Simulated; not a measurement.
# C3H7ClSi: vertical spin-state energies from a Python script

Which spin state of C3H7ClSi lies lowest at this geometry? The task is vertical spin-state energies, for C3H7ClSi. SMILES: Cl[SiH]1CCC1.

All numbers are computed with the Python package of the program. Level of theory: PBE0/def2-TZVP.

## (1) The structure

Bond lengths: Cl1–Si2 1.975 Å, Si2–C3 1.870 Å, C3–C4 1.566 Å, Si2–C5 1.899 Å, C4–C5 1.529 Å, Si2–H6 1.498 Å, C3–H7 1.057 Å, C3–H8 1.157 Å, C4–H9 1.140 Å, C4–H10 1.048 Å, C5–H11 1.088 Å, C5–H12 1.064 Å. Angles (14 of 24 angles, heavy atoms first): Cl1–Si2–C3 111.2°, Cl1–Si2–C5 112.7°, C3–Si2–C5 76.2°, Si2–C3–C4 89.0°, C3–C4–C5 97.4°, Si2–C5–C4 89.1°, Cl1–Si2–H6 114.7°, C3–Si2–H6 118.9°, C5–Si2–H6 117.6°, Si2–C3–H7 118.9°, Si2–C3–H8 110.7°, C4–C3–H7 119.6°, C4–C3–H8 108.7°, C3–C4–H9 105.9°.

No structure file is read: the coordinates are typed or built in the script.

## (2) Script

Contents of run_spin.py:

```python
"""Gap between spin states of C3H7ClSi at one geometry."""

import warnings

import dft as az

warnings.simplefilter("ignore", az.DeckWarning)

geometry_ang = [
    ("Cl", [-2.3405, 1.36, 0.2992]),
    ("Si", [-0.4268, 1.038, 0.6637]),
    ("C", [-0.079, -0.7864, 0.8813]),
    ("C", [0.1854, -0.8925, -0.6585]),
    ("C", [0.5496, 0.5729, -0.8975]),
    ("H", [0.2031, 2.0136, 1.6102]),
    ("H", [-0.8163, -1.3976, 1.3284]),
    ("H", [0.9197, -0.9478, 1.442]),
    ("H", [-0.819, -1.1526, -1.1307]),
    ("H", [0.8591, -1.6403, -0.9511]),
    ("H", [1.6138, 0.7464, -0.7504]),
    ("H", [0.2279, 1.031, -1.8024]),
]
mol = az.Crystal.molecule()
for symbol, xyz in geometry_ang:
    mol = mol.atom(symbol, xyz)

model = (
    mol.calculation()
    .basis(gaussian="def2-TZVP")
    .functional("pbe0")
)
found = {}
for unpaired in [0, 2]:
    data = model.spin("collinear", total=unpaired).run(threads=1, pin="off").report
    s = unpaired / 2
    found[unpaired] = data["free_energy_ev"]
    print(f"2S+1 = {unpaired + 1}: E = {found[unpaired]:.5f} eV, <S^2> = {abs(data['mean_field']['state']['spin_squared']):.3f} (pure state {s * (s + 1):.2f})")
lowest = min(found, key=found.get)
for unpaired, e in found.items():
    print(f"multiplicity {unpaired + 1}: {23.060548 * (e - found[lowest]):.1f} kcal/mol above the lowest")
```

## (3) The calls as engine input

The package turns the script's settings into the engine's input (first run):

```yaml
crystal:
  periodic: [false, false, false]
  atoms:
    - { symbol: Cl, position_ang: [-2.3405, 1.36, 0.2992] }
    - { symbol: Si, position_ang: [-0.4268, 1.038, 0.6637] }
    - { symbol: C, position_ang: [-0.079, -0.7864, 0.8813] }
    - { symbol: C, position_ang: [0.1854, -0.8925, -0.6585] }
    - { symbol: C, position_ang: [0.5496, 0.5729, -0.8975] }
    - { symbol: H, position_ang: [0.2031, 2.0136, 1.6102] }
    - { symbol: H, position_ang: [-0.8163, -1.3976, 1.3284] }
    - { symbol: H, position_ang: [0.9197, -0.9478, 1.442] }
    - { symbol: H, position_ang: [-0.819, -1.1526, -1.1307] }
    - { symbol: H, position_ang: [0.8591, -1.6403, -0.9511] }
    - { symbol: H, position_ang: [1.6138, 0.7464, -0.7504] }
    - { symbol: H, position_ang: [0.2279, 1.031, -1.8024] }
basis:
  gaussian:
    orbitals: def2-TZVP
hamiltonian:
  xc: pbe0
magnetization:
  spin_polarized: true
  initial_magnetization: 0.0
```

## (4) Launch

On the command line:

```sh
python run_spin.py
```

The program printed:

```text
2S+1 = 1: E = -23616.72681 eV, <S^2> = 0.000 (pure state 0.00)
2S+1 = 3: E = -23610.42497 eV, <S^2> = 2.008 (pure state 2.00)
multiplicity 1: 0.0 kcal/mol above the lowest
multiplicity 3: 145.3 kcal/mol above the lowest
```

Wall time 64 s (1 thread of Arm Neoverse V1, shared host); peak memory 0.72 GiB.

## (5) What changed from run to run

The engine's inputs for the other runs:

Run 2, against run 1:

```diff
@@ -23 +23 @@
-  initial_magnetization: 0.0
+  initial_magnetization: 2.0
```

## (6) The engine's runs

One row for each of the 2 runs:

```csv
run,2S+1,energy from run 1 (eV),<S²>,SCF cycles,CPU time (s)
1,1,0.0000,0.00,18,19
2,3,6.3018,2.01,51,44
```

## (7) Outcome

| quantity | value |
| --- | --- |
| runs compared | 2 |
| lowest | run 1 (2S+1 = 1) |
| next above it by | 6.302 eV |

What this shows: In order: multiplicity 1 (+0.00 eV) and multiplicity 3 (+6.30 eV), all at the one geometry. The geometry is a force-field or estimated start, not a minimum of this method, and the basis set is short of its limit. All parts are taken at fixed geometry, without zero-point energy.
